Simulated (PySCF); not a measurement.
# C4H5FSi: the cost of one run

Programs: PySCF 2.14.0, with density-fitted response routines of our own. Each step states its level of theory. These are calculated values for one molecule in the gas phase, unless marked as measured. Atoms count from 0, in the outputs and in this text.

## Step 1: Starting geometry

11 atoms, charge 0, multiplicity 1; geometry from: GFN2-xTB. The atoms were then displaced at random by about 0.01 Å, so the start is not that level's minimum.

Bonds of the start (Å): C0–C1 1.24, C1–Si2 1.86, Si2–C3 1.85, C3–C4 1.35, C4–F5 1.36, C0–H6 1.03, Si2–H7 1.47, Si2–H8 1.45, C3–H9 1.08, C4–H10 1.08.

## Step 2: Optimising the geometry at PBE0-D3(BJ)/def2-SVP

The job: settings as JSON, then the geometry in Å.

```
{"job": {"xc": "PBE0", "basis": "def2-SVP", "d3": "d3bj", "grid": 1, "shake": 0.01, "kind": "geom"}, "charge": 0, "multiplicity": 1}
C      2.969880    -0.892240     0.548910
C      1.937590    -0.217320     0.472070
Si     0.383000     0.806480     0.360350
C     -0.968790    -0.430890     0.119870
C     -2.272630    -0.089610     0.026280
F     -2.659560     1.210670     0.117710
H      3.838190    -1.444200     0.606820
H      0.237000     1.545610     1.621890
H      0.491590     1.710280    -0.769250
H     -0.785260    -1.488940     0.056430
H     -3.132900    -0.735660    -0.096910
```

On the command line:

```bash
OMP_NUM_THREADS=1 python probes_run.py task.json out
```

One launch serves the whole session: the jobs run in the order shown.

**Question.** How long does this first job take on 1 thread of Arm Neoverse V1, shared host, and how much memory does it need?

About 37 s, with a peak of 0.45 GiB.
